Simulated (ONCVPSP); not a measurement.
**Nickel: generating and testing an ONCV potential**

Do these settings give a usable potential? It is generated, then checked for transferability, scattering, ghosts and hardness.

Method: ONCVPSP 4.0.1.1 (patched build), PBEsol, scalar-relativistic.

**1. Settings**

Typed settings, in words:

- element: nickel (Ni, Z = 28)
- type: optimised norm-conserving Vanderbilt (ONCV)
- frozen core: [Ne]
- valence charge: 18
- reference configuration: 3s2 3p6 3d8 4s1.5 4p0.5
- partial waves: 3s+4s: rc 1.25 bohr, ncon 3, nbas 6, qcut 8 1/bohr, 2 projectors; 3p+4p: rc 1.60 bohr, ncon 4, nbas 8, qcut 8.7 1/bohr, 3 projectors, debl 0.3 Ha; 3d: rc 0.85 bohr, ncon 4, nbas 9, qcut 21.7 1/bohr, 2 projectors, debl 1.3 Ha
- local potential: polynomial inside 0.75 bohr (lpopt 5, dvloc0 4 Ha)
- core correction: Teter function, fcfact 4.75, rcfact 1.25

An earlier all-electron run gives the scale for the radii.

All-electron outer shells of the reference configuration (PBEsol, scalar-relativistic, ld1.x):

```
shell  level (eV)  outermost node (bohr)  outermost maximum (bohr)
   2s     -981.84                   0.07                      0.21
   2p     -845.16                      –                      0.16
   3s     -111.81                   0.30                      0.64
   3p      -72.30                   0.27                      0.65
   3d       -9.91                      –                      0.63
   4s       -6.32                   0.92                      2.21
   4p       -1.69                   1.00                      3.06
```

**2. The generation run**

Input file Ni.dat:

```
# ATOM AND REFERENCE CONFIGURATION
# atsym  z   nc   nv     iexc    psfile
  Ni 28.00    3    5  -116133      upf
#
#   n    l    f
    1    0    2.00
    2    0    2.00
    2    1    6.00
    3    0    2.00
    3    1    6.00
    3    2    8.00
    4    0    1.50
    4    1    0.50
#
# PSEUDOPOTENTIAL AND OPTIMIZATION
# lmax
    2
#
#   l,   rc,      ep,       ncon, nbas, qcut
    0    1.25    0.00    3    6    8.00
    1    1.60    0.00    4    8    8.70
    2    0.85    0.00    4    9   21.70
#
# LOCAL POTENTIAL
# lloc, lpopt,  rc(5),   dvloc0
    4    5    0.75    4.00
#
# VANDERBILT-KLEINMAN-BYLANDER PROJECTORs
# l, nproj, debl
    0    2    2.20
    1    3    0.30
    2    2    1.30
#
# MODEL CORE CHARGE
# icmod, fcfact, rcfact
    3    4.75    1.25
#
# LOG DERIVATIVE ANALYSIS
# epsh1, epsh2, depsh
   -6.00    5.00    0.04
#
# OUTPUT GRID
# rlmax, drl
    6.00    0.01
#
# TEST CONFIGURATIONS
# ncnf
    4
# nvcnf
#   n    l    f
    5
    3    0    2.00
    3    1    6.00
    3    2    8.00
    4    0    2.00
    4    1    0.00
#
    5
    3    0    2.00
    3    1    6.00
    3    2    8.00
    4    0    1.00
    4    1    0.00
#
    5
    3    0    2.00
    3    1    6.00
    3    2    8.00
    4    0    0.00
    4    1    0.00
#
    5
    3    0    2.00
    3    1    6.00
    3    2    8.00
    4    0    0.00
    4    1    1.00
#
```

The run is started by

```sh
$ oncvpsp.x < Ni.dat > Ni.out
```

The output, Ni.out (without the consistency checks and plot data):

```text
ONCVPSP  (Optimized Norm-Conservinng Vanderbilt PSeudopotential)
scalar-relativistic version 4.0.1.1, modified

#   n    l    f        energy (Ha)
    1    0    2.00    -3.0154226E+02
    2    0    2.00    -3.6082112E+01
    2    1    6.00    -3.1058905E+01
    3    0    2.00    -4.1091058E+00
    3    1    6.00    -2.6567827E+00
    3    2    8.00    -3.6433245E-01
    4    0    1.50    -2.3241442E-01
    4    1    0.50    -6.2073005E-02

Reference configufation results
  iterations    35
  all-electron total energy (Ha)   -1.51915222D+03

Begin loop to  construct optimized pseudo wave functions
and semi-local pseudopoentials for all angular momenta

Calculating optimized projector #   1

 for l=   0

    Fraction of norm inside rc  0.948377
    Optimizing pswf for qcut=   8.01 a_B^-1,  ecut=  32.05 Ha
    Residual kinetic energy error=  2.98D-05 Ha

    Energy error per electron        Cutoff
         Ha          eV             Ha
         0.01000     0.27211       11.09
         0.00100     0.02721       14.94
         0.00010     0.00272       27.80
         0.00001     0.00027       65.67

Calculating optimized projector #   2

 for l=   0

    Fraction of norm inside rc  0.041112
    Optimizing pswf for qcut=   8.01 a_B^-1,  ecut=  32.05 Ha
    Residual kinetic energy error=  3.05D-05 Ha

    Energy error per electron        Cutoff
         Ha          eV             Ha
         0.01000     0.27211        8.40
         0.00100     0.02721       12.61
         0.00010     0.00272       27.99
         0.00001     0.00027       49.83

   Wellstate for l =  1  n =  5
     eigenvalue =   0.2379
     asymptotic potential =   0.7379
     half-point radius =  9.3608

Calculating optimized projector #   1

 for l=   1

    Fraction of norm inside rc  0.980708
    Optimizing pswf for qcut=   8.70 a_B^-1,  ecut=  37.87 Ha
    Residual kinetic energy error=  4.01D-06 Ha

    Energy error per electron        Cutoff
         Ha          eV             Ha
         0.01000     0.27211       24.03
         0.00100     0.02721       29.01
         0.00010     0.00272       32.96
         0.00001     0.00027       36.53

Calculating optimized projector #   2

 for l=   1

    Fraction of norm inside rc  0.031931
    Optimizing pswf for qcut=   8.70 a_B^-1,  ecut=  37.87 Ha
    Residual kinetic energy error=  1.10D-06 Ha

    Energy error per electron        Cutoff
         Ha          eV             Ha
         0.01000     0.27211       15.95
         0.00100     0.02721       23.52
         0.00010     0.00272       29.35
         0.00001     0.00027       33.91

Calculating optimized projector #   3

 for l=   1

    Fraction of norm inside rc  0.033991
    Optimizing pswf for qcut=   8.70 a_B^-1,  ecut=  37.87 Ha
    Residual kinetic energy error=  1.28D-06 Ha

    Energy error per electron        Cutoff
         Ha          eV             Ha
         0.01000     0.27211       16.29
         0.00100     0.02721       23.89
         0.00010     0.00272       29.73
         0.00001     0.00027       34.30

   Wellstate for l =  2  n =  4
     eigenvalue =   0.9357
     asymptotic potential =   1.4357
     half-point radius =  3.0748

Calculating optimized projector #   1

 for l=   2

    Fraction of norm inside rc  0.492186
    Optimizing pswf for qcut=  21.71 a_B^-1,  ecut= 235.74 Ha
    Residual kinetic energy error=  2.63D-07 Ha

    Energy error per electron        Cutoff
         Ha          eV             Ha
         0.01000     0.27211      119.54
         0.00100     0.02721      148.41
         0.00010     0.00272      172.56
         0.00001     0.00027      192.69

Calculating optimized projector #   2

 for l=   2

    Fraction of norm inside rc  0.083359
    Optimizing pswf for qcut=  21.71 a_B^-1,  ecut= 235.74 Ha
    Residual kinetic energy error=  2.75D-09 Ha

    Energy error per electron        Cutoff
         Ha          eV             Ha
         0.01000     0.27211      100.11
         0.00100     0.02721      133.35
         0.00010     0.00272      161.09
         0.00001     0.00027      183.76

Construct Vanderbilt / Kleinmman-Bylander projectors

B matrix Hermiticity error, ll=   0
   1   2    4.2578E-04

  Orthonormal projector coefficients  1.3350E+01  2.1910E+00

B matrix Hermiticity error, ll=   1
   1   2    1.5765E-04
   1   3   -1.7622E-04
   2   3    3.5778E-06

  Orthonormal projector coefficients  5.6932E+00 -4.2744E+00 -9.8235E-01

B matrix Hermiticity error, ll=   2
   1   2    1.6434E-04

  Orthonormal projector coefficients -2.3877E+01 -5.3608E+00

Model core correction analysis
  based on d2Exc/dn_idn_j

d2excae - all-electron derivatives

   -4.265535D-02   -3.975023D-02   -2.933059D-02   -1.971523D-03
   -7.106572D-04
   -3.975041D-02   -3.824922D-02   -2.896176D-02   -2.391539D-03
   -8.111063D-04
   -2.933097D-02   -2.896198D-02   -2.679543D-02   -7.075567D-03
   -2.781971D-03
   -1.971443D-03   -2.391349D-03   -7.073795D-03   -3.390517D-02
   -2.565944D-02
   -7.106612D-04   -8.110834D-04   -2.780571D-03   -2.565029D-02
   -3.319859D-02

d2excps - pseudofunction derivatives with no core correction

   -5.207618D-02   -3.949215D-02   -3.346638D-02   -2.764757D-03
   -8.085556D-04
   -3.949276D-02   -3.903031D-02   -3.159702D-02   -2.296860D-03
   -8.188916D-04
   -3.346724D-02   -3.159720D-02   -2.922435D-02   -7.294598D-03
   -2.871352D-03
   -2.765118D-03   -2.296658D-03   -7.292833D-03   -3.395476D-02
   -2.566098D-02
   -8.085801D-04   -8.188675D-04   -2.869955D-03   -2.565183D-02
   -3.319907D-02

rms 2nd derivative error    2.407555E-03

rmatch, rhocmatch    0.3625   72.9471

Teter function model core charge with specified parameters

d2excps - pseudofunction derivatives with core correction

   -4.107830D-02   -3.742255D-02   -3.112816D-02   -2.024532D-03
   -7.388282D-04
   -3.742248D-02   -3.843377D-02   -3.065116D-02   -2.157131D-03
   -7.966863D-04
   -3.112835D-02   -3.065138D-02   -2.793936D-02   -7.145322D-03
   -2.840091D-03
   -2.024442D-03   -2.156929D-03   -7.143553D-03   -3.390509D-02
   -2.565639D-02
   -7.388286D-04   -7.966630D-04   -2.838693D-03   -2.564724D-02
   -3.319831D-02

rms 2nd derivative error    1.038674E-03

Pseudoatom total energy -168.933955

Diagnostic tests using Vanderbilt-Kleinman-Bylander pseudopotentials
  1 or more projectors used as specified by nproj input data

   l    rcore       rmatch      e in        delta e   norm test  slope test

   0   1.2503915   1.2883561  -4.1091058   0.0000293   1.0002349   1.0002233
   0   1.2503915   1.2883561  -0.2324144   0.0000085   1.0000617   1.0000368

   1   1.6075378   1.6563462  -2.6567827  -0.0000015   1.0001887   1.0001758
   1   1.6075378   1.6563462  -0.0620730   0.0000018   1.0000286   1.0000262
   1   1.6075378   1.6563462   0.2379270   0.0000080   1.0001585   1.0001585

   2   0.8526587   0.8785473  -0.3643324   0.0000114   1.0001453   1.0001228
   2   0.8526587   0.8785473   0.9356676  -0.0000159   1.0003516   1.0003516

 Testing for bound ghosts
   n   l    E NL Schr. Eq   E Basis Diag.   E Cutoff

   1   0       -4.109076       -4.109084     82.13
   2   0       -0.232406       -0.077843     82.13

   2   1       -2.656784       -2.656775    153.87
   3   1       -0.062071        0.051532    153.87

   3   2       -0.364321       -0.317541    608.69

 Testing for highly-localized positive-energy ghosts
       l    <radius>/rc     E Basis Diag.   E Cutoff

Test configuration 0

   n   l     f        eae           eps        diff
   1   0  2.0000 -301.54225728
   2   0  2.0000  -36.08211239
   2   1  6.0000  -31.05890544
   3   0  2.0000   -4.10910577   -4.10907645    2.93D-05
   3   1  6.0000   -2.65678266   -2.65678420   -1.54D-06
   3   2  8.0000   -0.36433245   -0.36432106    1.14D-05
   4   0  1.5000   -0.23241442   -0.23240590    8.52D-06
   4   1  0.5000   -0.06207301   -0.06207120    1.80D-06

    Total energies and differences
      AE_ref= -1.51915222D+03  AE_tst= -1.51915222D+03  dif=  0.00D+00
      PS_ref= -1.68933955D+02  PS_tst= -1.68933955D+02  dif=  3.13D-13
      PSP excitation error= -3.13D-13

Test configuration 1

   n   l     f        eae           eps        diff
   1   0  2.0000 -301.50409289
   2   0  2.0000  -36.04595739
   2   1  6.0000  -31.02262425
   3   0  2.0000   -4.07099776   -4.07098763    1.01D-05
   3   1  6.0000   -2.61856205   -2.61848908    7.30D-05
   3   2  8.0000   -0.32709799   -0.32706380    3.42D-05
   4   0  2.0000   -0.20809704   -0.20809597    1.07D-06

    Total energies and differences
      AE_ref= -1.51915222D+03  AE_tst= -1.51923584D+03  dif= -8.36D-02
      PS_ref= -1.68933955D+02  PS_tst= -1.69017586D+02  dif= -8.36D-02
      PSP excitation error=  6.25D-06

Test configuration 2

   n   l     f        eae           eps        diff
   1   0  2.0000 -301.84076310
   2   0  2.0000  -36.37529413
   2   1  6.0000  -31.35257772
   3   0  2.0000   -4.40592003   -4.40554046    3.80D-04
   3   1  6.0000   -2.95400625   -2.95417633   -1.70D-04
   3   2  8.0000   -0.65982914   -0.65984466   -1.55D-05
   4   0  1.0000   -0.48425497   -0.48422352    3.14D-05

    Total energies and differences
      AE_ref= -1.51915222D+03  AE_tst= -1.51889271D+03  dif=  2.60D-01
      PS_ref= -1.68933955D+02  PS_tst= -1.68674428D+02  dif=  2.60D-01
      PSP excitation error= -1.57D-05

Test configuration 3

   n   l     f        eae           eps        diff
   1   0  2.0000 -302.23184236
   2   0  2.0000  -36.75496809
   2   1  6.0000  -31.73320281
   3   0  2.0000   -4.79274460   -4.79196748    7.77D-04
   3   1  6.0000   -3.34120912   -3.34169535   -4.86D-04
   3   2  8.0000   -1.04147512   -1.04160156   -1.26D-04

    Total energies and differences
      AE_ref= -1.51915222D+03  AE_tst= -1.51825836D+03  dif=  8.94D-01
      PS_ref= -1.68933955D+02  PS_tst= -1.68040085D+02  dif=  8.94D-01
      PSP excitation error= -1.61D-05

Test configuration 4

   n   l     f        eae           eps        diff
   1   0  2.0000 -301.90145784
   2   0  2.0000  -36.43233331
   2   1  6.0000  -31.40976582
   3   0  2.0000   -4.46681516   -4.46662533    1.90D-04
   3   1  6.0000   -3.01494027   -3.01525921   -3.19D-04
   3   2  8.0000   -0.71822064   -0.71832458   -1.04D-04
   4   1  1.0000   -0.30827552   -0.30824960    2.59D-05

    Total energies and differences
      AE_ref= -1.51915222D+03  AE_tst= -1.51868275D+03  dif=  4.69D-01
      PS_ref= -1.68933955D+02  PS_tst= -1.68464480D+02  dif=  4.69D-01
      PSP excitation error= -1.20D-05
```

Wall time 8.2 s (1 thread of Neoverse-N1, shared host).

All-electron and pseudo partial waves u(r) = r·R(r), from the program's wave files:

| r (bohr) | 3d AE | 3d PS |
| --- | --- | --- |
| 0.080 | 0.0568 | 0.0219 |
| 0.160 | 0.2455 | 0.1488 |
| 0.240 | 0.4767 | 0.3880 |
| 0.320 | 0.6802 | 0.6538 |
| 0.400 | 0.8301 | 0.8540 |
| 0.480 | 0.9247 | 0.9581 |
| 0.560 | 0.9716 | 0.9911 |
| 0.640 | 0.9824 | 0.9885 |
| 0.720 | 0.9680 | 0.9687 |
| 0.800 | 0.9372 | 0.9370 |
| 0.880 | 0.8963 | 0.8962 |
| 0.960 | 0.8500 | 0.8499 |
| 1.040 | 0.8013 | 0.8012 |
| 1.120 | 0.7522 | 0.7521 |
| 1.200 | 0.7040 | 0.7039 |
| 1.280 | 0.6574 | 0.6573 |
| 1.360 | 0.6130 | 0.6129 |
| 1.440 | 0.5710 | 0.5709 |
| 1.520 | 0.5316 | 0.5315 |
| 1.600 | 0.4946 | 0.4946 |
| 1.680 | 0.4601 | 0.4601 |
| 1.760 | 0.4280 | 0.4280 |
| 1.840 | 0.3982 | 0.3981 |
| 1.920 | 0.3704 | 0.3704 |
| 2.000 | 0.3447 | 0.3446 |
| 2.080 | 0.3207 | 0.3207 |

Densities times 4π (e/bohr³); a dash where the program caps the true core:

| r (bohr) | pseudo valence | true core | model core |
| --- | --- | --- | --- |
| 0.080 | 21.28 | – | 313.9 |
| 0.240 | 50.01 | – | 139 |
| 0.400 | 71.88 | 39.22 | 23.33 |
| 0.560 | 57.18 | 2.5 | 0.7891 |
| 0.720 | 36.43 | 0.1514 | 0.005035 |
| 0.880 | 20.12 | 0.009114 | 0.0002031 |
| 1.040 | 10.12 | 0.0005577 | 0.0002086 |
| 1.200 | 5.029 | 3.483e-05 | 3.011e-05 |
| 1.360 | 2.647 | 2.188e-06 | 0 |
| 1.520 | 1.518 | 1.681e-07 | 0 |
| 1.680 | 0.9417 | 0 | 0 |
| 1.840 | 0.6253 | 0 | 0 |
| 2.000 | 0.439 | 0 | 0 |

**3. Transferability, from the output's test configurations**

The tests as a table, with energies relative to 3s2 3p6 3d8 4s1.5 4p0.5.

| valence configuration | charge | ΔE all-electron (eV) | error AE − PS (meV) |
| --- | --- | --- | --- |
| 3s2 3p6 3d8 4s2 4p0 | 0 | -2.276 | +0.2 |
| 3s2 3p6 3d8 4s1 4p0 | +1 | 7.062 | -0.4 |
| 3s2 3p6 3d8 4s0 4p0 | +2 | 24.323 | -0.4 |
| 3s2 3p6 3d8 4s0 4p1 | +1 | 12.775 | -0.3 |

**4. Does it scatter like the atom?**

Taken from the files of the generation run. The phase is arctan(r·R′/R) of the radial function R, unwrapped, with energies in Ha. A pole is an energy at which the radial function vanishes at the test radius. The pseudo phase is shifted by a multiple of π to meet the all-electron one at the reference energy. Levels narrower than the energy grid can be missing from the poles. The last column is the largest difference on the grid between −0.5 and +0.5 Ha.

```tsv
channel	radius (bohr)	reference (Ha)	poles AE	poles PS	window around the reference with phases within 0.05 rad (Ha)	largest difference near zero (rad)
s	1.27	-0.23	-3.47	-3.47	the whole range	0.000
p	1.63	-0.06	-2.49	-2.49	the whole range	0.000
d	0.86	-0.36	3.62	3.62	the whole range	0.000
```

Phases (rad) along the scan:

| E (Ha) | s AE | s PS | d AE | d PS |
| --- | --- | --- | --- | --- |
| -5.96 | 0.986 | 0.986 | 0.977 | 0.977 |
| -5.40 | 0.698 | 0.698 | 0.916 | 0.916 |
| -4.84 | -0.225 | -0.225 | 0.837 | 0.837 |
| -4.28 | -1.190 | -1.190 | 0.732 | 0.732 |
| -3.72 | -1.499 | -1.499 | 0.591 | 0.591 |
| -3.16 | -1.635 | -1.635 | 0.397 | 0.397 |
| -2.60 | -1.721 | -1.721 | 0.137 | 0.137 |
| -2.04 | -1.790 | -1.790 | -0.179 | -0.179 |
| -1.48 | -1.855 | -1.855 | -0.502 | -0.502 |
| -0.92 | -1.927 | -1.927 | -0.778 | -0.778 |
| -0.36 | -2.015 | -2.015 | -0.988 | -0.988 |
| 0.20 | -2.133 | -2.133 | -1.142 | -1.142 |
| 0.76 | -2.307 | -2.307 | -1.257 | -1.257 |
| 1.32 | -2.580 | -2.581 | -1.345 | -1.345 |
| 1.88 | -2.994 | -2.999 | -1.415 | -1.415 |
| 2.44 | -3.480 | -3.489 | -1.473 | -1.473 |
| 3.00 | -3.866 | -3.875 | -1.522 | -1.522 |
| 3.56 | -4.112 | -4.122 | -1.566 | -1.566 |
| 4.12 | -4.267 | -4.277 | -1.606 | -1.606 |
| 4.68 | -4.370 | -4.380 | -1.643 | -1.643 |

**5. Plane-wave cutoff and ghosts**

From the same output: the cutoffs (Ha) at which the residual kinetic energy of the hardest occupied pseudo-wave falls to 1 and 0.1 mHa per electron are 148 Ha and 173 Ha.

The program's own ghost test: no bound ghost flagged; no localised positive-energy state flagged.

Cutoff (Ha) at which the first wave of each channel reaches a given error (Ha per electron):

| error | s | p | d |
| --- | --- | --- | --- |
| 1.0e-02 | 11.1 | 24.0 | 119.5 |
| 3.2e-03 | 12.8 | 26.6 | 134.6 |
| 1.0e-03 | 14.9 | 29.0 | 148.4 |
| 3.2e-04 | 24.1 | 31.2 | 161.2 |
| 1.0e-04 | 27.8 | 33.0 | 172.6 |
| 3.2e-05 | 31.8 | 34.6 | 183.1 |
| 1.0e-05 | 65.7 | 36.5 | 192.7 |

**6. Results**

| quantity | value |
| --- | --- |
| cutoffs for 1 and 0.1 mHa per electron, occupied waves | 148 Ha and 173 Ha |
| bound ghosts | none found |
| GHOST(+) flags | none at low energy |
| largest test error (AE − PS) | -0.4 meV, for 3s2 3p6 3d8 4s0 4p0 |
| largest phase difference near zero energy, channels read | 0.000 rad |
| rms error of d²Exc/dn², without and with the model core | 2.41 and 1.04 mHa |

The worst unpolarised test, 3s2 3p6 3d8 4s0 4p0, is off by 0.4 meV on 24.3 eV; by total energies transferability rates as very good. By its cutoff, 148 Ha for the looser tolerance, it is very hard. At the looser tolerance the 3d wave is the slowest; 3p needs 29 Ha. It is free of bound ghosts as far as tested. Near zero energy the phases of the channels with partial waves agree within 0.001 rad.
